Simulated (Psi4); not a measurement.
# CH4F2NSi (SMILES [CH2][Si](N)(F)F), step by step

Wanted: a series of 8 runs (UMP2/def2-SVP) of CH4F2NSi. 

The calculation is run with Psi4 1.11.

### Step 1. Starting point

The species is CH4F2NSi (9 atoms), meant as a doublet with charge 0. As SMILES, `[CH2][Si](N)(F)F`. Geometry: relaxed at PBE0-D4/def2-TZVP. This is one conformer, not always the lowest.

Bond lengths: C1–Si2 1.823 Å, Si2–N3 1.688 Å, Si2–F4 1.594 Å, Si2–F5 1.591 Å, C1–H6 1.085 Å, C1–H7 1.085 Å, N3–H8 1.006 Å, N3–H9 1.007 Å. Some angles: C1–Si2–N3 112.1°, C1–Si2–F4 106.9°, C1–Si2–F5 113.0°, N3–Si2–F4 114.7°, N3–Si2–F5 105.8°, F4–Si2–F5 104.2°, Si2–C1–H6 122.3°, Si2–C1–H7 122.4°, Si2–N3–H8 121.8°, Si2–N3–H9 121.2°.

### Step 2. A single-point energy at UMP2/def2-SVP (density fitting, density fitting for correlation) (run 1)

input.in

```
memory 1600 mb

molecule {
  0 2
  C     -0.763100     1.160900    -0.667300
  Si     0.513100    -0.062600    -0.222300
  N      0.040900    -1.027100     1.079700
  F      0.867500    -0.865400    -1.552600
  F      1.891100     0.605000     0.209000
  H     -1.341000     1.694200     0.079700
  H     -0.975600     1.430100    -1.696400
  H     -0.863600    -1.465700     1.112900
  H      0.719500    -1.515700     1.640200
  symmetry c1
}

set {
  basis def2-SVP
  reference uhf
  num_frozen_docc 9
}

e_tot, wfn = energy('mp2', return_wfn=True)
```

On the command line:

```sh
$ psi4 -i input.in -o input.out -n 1
```

input.out:

```text
[...]
  Running in c1 symmetry.
[...]
  Nuclear repulsion =  250.669711442249650
[...]
  Multiplicity = 2
[...]
  Nalpha       = 25
  Nbeta        = 24
[...]
    Number of basis functions: 94
[...]
   @DF-UHF iter   1:  -582.13642722608790   -1.03002e+00   5.74697e-03 ADIIS/DIIS
[...]
   @DF-UHF iter  14:  -582.26865307976686   -8.86757e-12   7.44822e-09 DIIS
[...]
   @S^2 Observed:                7.588335629E-01
[...]
    Orbital Energies [Eh]
    ---------------------
    Alpha Occupied:
       1A    -68.840932     2A    -26.273313     3A    -26.271081
       4A    -15.551988     5A    -11.251791     6A     -6.198997
       7A     -4.312662     8A     -4.311481     9A     -4.309493
      10A     -1.569334    11A     -1.546694    12A     -1.142481
      13A     -0.955821    14A     -0.774657    15A     -0.709033
      16A     -0.691348    17A     -0.688606    18A     -0.668719
      19A     -0.646569    20A     -0.629746    21A     -0.617745
      22A     -0.590007    23A     -0.529481    24A     -0.438512
      25A     -0.415480
    Alpha Virtual:
[...]
  @DF-UHF Final Energy:  -582.26865307976686
   => Energetics <=
    Nuclear Repulsion Energy =            250.6697114422496497
    One-Electron Energy =               -1306.5793755834620242
    Two-Electron Energy =                 473.6410110614456244
    Total Energy =                       -582.2686530797668638
  UHF NO Occupations:
  HONO-2 :   23  A 1.9991980
  HONO-1 :   24  A 1.9969655
[...]
 Multipole Moments:
 ------------------------------------------------------------------------------------
     Multipole            Electronic (a.u.)      Nuclear  (a.u.)        Total (a.u.)
 ------------------------------------------------------------------------------------
 L = 1.  Multiply by 2.5417464519 to convert [e a0] to [Debye]
 Dipole X            :          5.0358653           -5.9899898           -0.9541244
 Dipole Y            :         -0.7595197            0.5185778           -0.2409419
 Dipole Z            :         -2.2761425            2.7853026            0.5091602
 Magnitude           :                                                    1.1079939
[...]
```

Run time: 16 s. Hardware: 1 thread of Intel Xeon at 2.50GHz (Skylake/Cascade Lake), shared host; peak memory 0.22 GiB.

### Step 3. The distorted shape: a single-point energy at UMP2/def2-SVP (density fitting, density fitting for correlation) (run 2)

calc.dat

```
memory 1600 mb

molecule mol {
  0 2
  C
  Si 1 R2
  N 2 R3 1 A3
  F 2 R4 3 A4 1 D4
  F 2 R5 4 A5 1 D5
  H 1 R6 2 A6 5 D6
  H 1 R7 6 A7 2 D7
  H 3 R8 2 A8 5 D8
  H 3 R9 8 A9 2 D9

  R2 = 1.823092
  R3 = 1.687731
  A3 = 112.0846
  R4 = 1.59367
  A4 = 114.72734
  D4 = -122.09973
  R5 = 1.3522
  A5 = 104.18705
  D5 = -119.86253
  R6 = 1.084613
  A6 = 122.33401
  D6 = -79.58311
  R7 = 1.084745
  A7 = 115.27688
  D7 = -178.11228
  R8 = 1.00578
  A8 = 121.75478
  D8 = 171.67327
  R9 = 1.006672
  A9 = 112.09767
  D9 = -155.39013
  units angstrom
  symmetry c1
}

set basis def2-SVP
set reference uhf
set num_frozen_docc 9

set reference uhf
set stability_analysis follow
set max_attempts 5
energy('scf')
set stability_analysis none
set guess read
set guess_mix false

result = energy('mp2')
```

On the command line:

```sh
$ psi4 -i calc.dat -o calc.out -n 1
```

calc.out:

```text
[...]
  Running in c1 symmetry.
[...]
  Nuclear repulsion =  261.372676212160911
[...]
  Multiplicity = 2
[...]
  Nalpha       = 25
  Nbeta        = 24
[...]
    Number of basis functions: 94
[...]
   @DF-UHF iter   1:  -582.06457792880838   -5.94685e-01   5.80843e-03 ADIIS/DIIS
[...]
   @DF-UHF iter   5:  -582.19802105205315   -5.11591e-12   5.80316e-09 DIIS
[...]
   @S^2 Observed:                7.588486787E-01
[...]
    Orbital Energies [Eh]
    ---------------------
    Alpha Occupied:
       1A    -68.808158     2A    -26.301993     3A    -26.256835
       4A    -15.539357     5A    -11.239175     6A     -6.181833
       7A     -4.300379     8A     -4.291195     9A     -4.289147
      10A     -1.669227    11A     -1.542249    12A     -1.132059
      13A     -0.947056    14A     -0.822868    15A     -0.760564
      16A     -0.753646    17A     -0.709531    18A     -0.663976
      19A     -0.648060    20A     -0.631267    21A     -0.615405
      22A     -0.580495    23A     -0.516723    24A     -0.428079
      25A     -0.405469
    Alpha Virtual:
[...]
  @DF-UHF Final Energy:  -582.19802105205315
   => Energetics <=
    Nuclear Repulsion Energy =            261.3726762121609681
    One-Electron Energy =               -1327.6349962997915100
    Two-Electron Energy =                 484.0642990355774486
    Total Energy =                       -582.1980210520530363
  UHF NO Occupations:
  HONO-2 :   23  A 1.9991973
  HONO-1 :   24  A 1.9969489
[...]
 Multipole Moments:
 ------------------------------------------------------------------------------------
     Multipole            Electronic (a.u.)      Nuclear  (a.u.)        Total (a.u.)
 ------------------------------------------------------------------------------------
 L = 1.  Multiply by 2.5417464519 to convert [e a0] to [Debye]
 Dipole X            :         -0.2015090            0.0862413           -0.1152677
 Dipole Y            :          4.4410829           -5.2320338           -0.7909509
 Dipole Z            :          3.5512284           -3.7385485           -0.1873201
 Magnitude           :                                                    0.8209621
[...]
```

Wall time 25 s (1 thread of Intel Xeon at 2.50GHz (Skylake/Cascade Lake), shared host); peak memory 0.24 GiB.

Runs 3 to 7 aren't shown in full; the table further down has their settings and results.

### Step 4. The distorted shape: the energy at UMP2/def2-SVP (density fitting, density fitting for correlation) (run 8)

job.inp

```
memory 1600 MB

molecule {
  0 2
  C     -3.519142    -0.174320    -1.529913
  Si    -2.242942    -1.397820    -1.084913
  N     -2.715142    -2.362320     0.217087
  F     -1.888542    -2.200620    -2.415213
  F      1.891100     0.605000     0.209000
  H     -4.097042     0.358980    -0.782913
  H     -3.731642     0.094880    -2.559013
  H     -3.619642    -2.800920     0.250287
  H     -2.036542    -2.850920     0.777587
  symmetry c1
}

set {
  basis           def2-SVP
  reference       uhf
  num_frozen_docc 9
}

set reference uhf
set stability_analysis follow
set max_attempts 5
energy("scf")
set stability_analysis none
set guess read
set guess_mix false

energy("mp2")
```

On the command line:

```sh
$ psi4 job.inp job.out -n 1
```

job.out:

```text
[...]
  Running in c1 symmetry.
[...]
  Nuclear repulsion =  199.329104902482896
[...]
  Multiplicity = 2
[...]
  Nalpha       = 25
  Nbeta        = 24
[...]
    Number of basis functions: 94
[...]
   @DF-UHF iter   1:  -581.70524535838149   -1.21832e+00   7.42060e-03 DIIS/ADIIS
[...]
   @DF-UHF iter  83:  -582.07855227379423   -3.37650e-11   6.32109e-09 DIIS
[...]
   @S^2 Observed:                1.601462317E+00
[...]
    Orbital Energies [Eh]
    ---------------------
    Alpha Occupied:
       1A    -68.789852     2A    -26.390660     3A    -26.255304
       4A    -15.546496     5A    -11.240129     6A     -6.153003
       7A     -4.267534     8A     -4.265244     9A     -4.258653
      10A     -1.630176    11A     -1.537777    12A     -1.131672
      13A     -0.934757    14A     -0.831542    15A     -0.727805
      16A     -0.721874    17A     -0.721825    18A     -0.669474
      19A     -0.654617    20A     -0.635176    21A     -0.628826
      22A     -0.577469    23A     -0.516272    24A     -0.430887
      25A     -0.395876
    Alpha Virtual:
[...]
  @DF-UHF Final Energy:  -582.07855227379423
   => Energetics <=
    Nuclear Repulsion Energy =            199.3291049024828965
    One-Electron Energy =               -1204.2198328437807504
    Two-Electron Energy =                 422.8121756675037659
    Total Energy =                       -582.0785522737941164
  UHF NO Occupations:
  HONO-2 :   23  A 1.9974368
  HONO-1 :   24  A 1.3995978
[...]
 Multipole Moments:
 ------------------------------------------------------------------------------------
     Multipole            Electronic (a.u.)      Nuclear  (a.u.)        Total (a.u.)
 ------------------------------------------------------------------------------------
 L = 1.  Multiply by 2.5417464519 to convert [e a0] to [Debye]
 Dipole X            :          9.2607587           -9.6163451           -0.3555864
 Dipole Y            :          1.1236017           -1.2382830           -0.1146813
 Dipole Z            :         -0.9489472            1.6502905            0.7013433
 Magnitude           :                                                    0.7946546
[...]
```

It took 36 s on 1 thread of Intel Xeon at 2.50GHz (Skylake/Cascade Lake), shared host; peak memory 0.24 GiB.

### Step 5. The series

```
run                start        partner  energy (Eh)  HOMO energy (eV)  LUMO energy (eV)  correlation energy (mEh)  wall time
  1                    –           base  -583.007505            -11.31              2.09                    -738.9       16 s
  2  stable UHF solution  Si2–F5 1.35 Å  -582.928516            -11.03              2.42                    -730.5       25 s
  3  stable UHF solution  Si2–F5 1.83 Å  -582.989000            -11.58              1.72                    -745.1       23 s
  4  stable UHF solution  Si2–F5 2.07 Å  -582.944694            -11.82              1.29                    -749.9       24 s
  5  stable UHF solution  Si2–F5 2.39 Å  -582.883319            -12.10              0.65                    -753.6       22 s
  6  stable UHF solution  Si2–F5 2.86 Å  -582.773315             -8.68              1.22                    -697.0       27 s
  7  stable UHF solution  Si2–F5 3.50 Å  -582.765412             -9.00              1.95                    -685.3       25 s
  8  stable UHF solution  Si2–F5 4.77 Å  -582.762017             -8.93              2.29                    -683.5       36 s
```

### Step 6. Results

| quantity | value |
| --- | --- |
| distorted shape, run 8: total energy | -582.76202 Eh |
| distorted shape, run 8: HOMO energy (Hartree–Fock orbitals) (highest over α and β) | -8.93 eV |
| distorted shape, run 8: LUMO energy (Hartree–Fock orbitals) (lowest over α and β) | 2.29 eV |
| distorted shape, run 8: correlation energy (9 core orbitals frozen) | -683.5 mEh |
| distorted shape, run 8: ⟨S²⟩ of the reference determinant | 1.601 |
| energy change with the Si2–F5 bond stretched from 1.591 to 4.772 Å | 6.680 eV |
| energy change with the Si2–F5 bond stretched from 1.591 to 3.500 Å | 6.588 eV |
| energy change with the Si2–F5 bond shortened from 1.591 to 1.352 Å | 2.149 eV |
| energy change with the Si2–F5 bond stretched from 1.591 to 2.863 Å | 6.373 eV |
| energy change with the Si2–F5 bond stretched from 1.591 to 2.068 Å | 1.709 eV |
| energy change with the Si2–F5 bond stretched from 1.591 to 2.386 Å | 3.379 eV |
| energy change with the Si2–F5 bond stretched from 1.591 to 1.829 Å | 0.504 eV |

In words: With the Si2–F5 bond stretched from 1.591 to 4.772 Å the energy rises by 6.68 eV (645 kJ/mol). The first shape isn't relaxed at this level, so the change isn't measured from a minimum. With the Si2–F5 bond stretched from 1.591 to 3.500 Å the energy rises by 6.59 eV (152 kcal/mol). With the Si2–F5 bond shortened from 1.591 to 1.352 Å the energy rises by 2.15 eV (50 kcal/mol). With the Si2–F5 bond stretched from 1.591 to 2.863 Å the energy rises by 6.37 eV (147 kcal/mol). With the Si2–F5 bond stretched from 1.591 to 2.068 Å the energy rises by 1.71 eV (165 kJ/mol). With the Si2–F5 bond stretched from 1.591 to 2.386 Å the energy rises by 3.38 eV (78 kcal/mol). The lowest energy is that of run 1; the highest lies 6.680 eV above it. Spin contamination of the reference: run 8 ⟨S²⟩ = 1.60, run 7 ⟨S²⟩ = 1.59, run 6 ⟨S²⟩ = 1.56. Where it is this large, the reference is a mixture of spin states, and values that rest on it are in doubt. All runs together took 3.3 min, the longest 36 s.
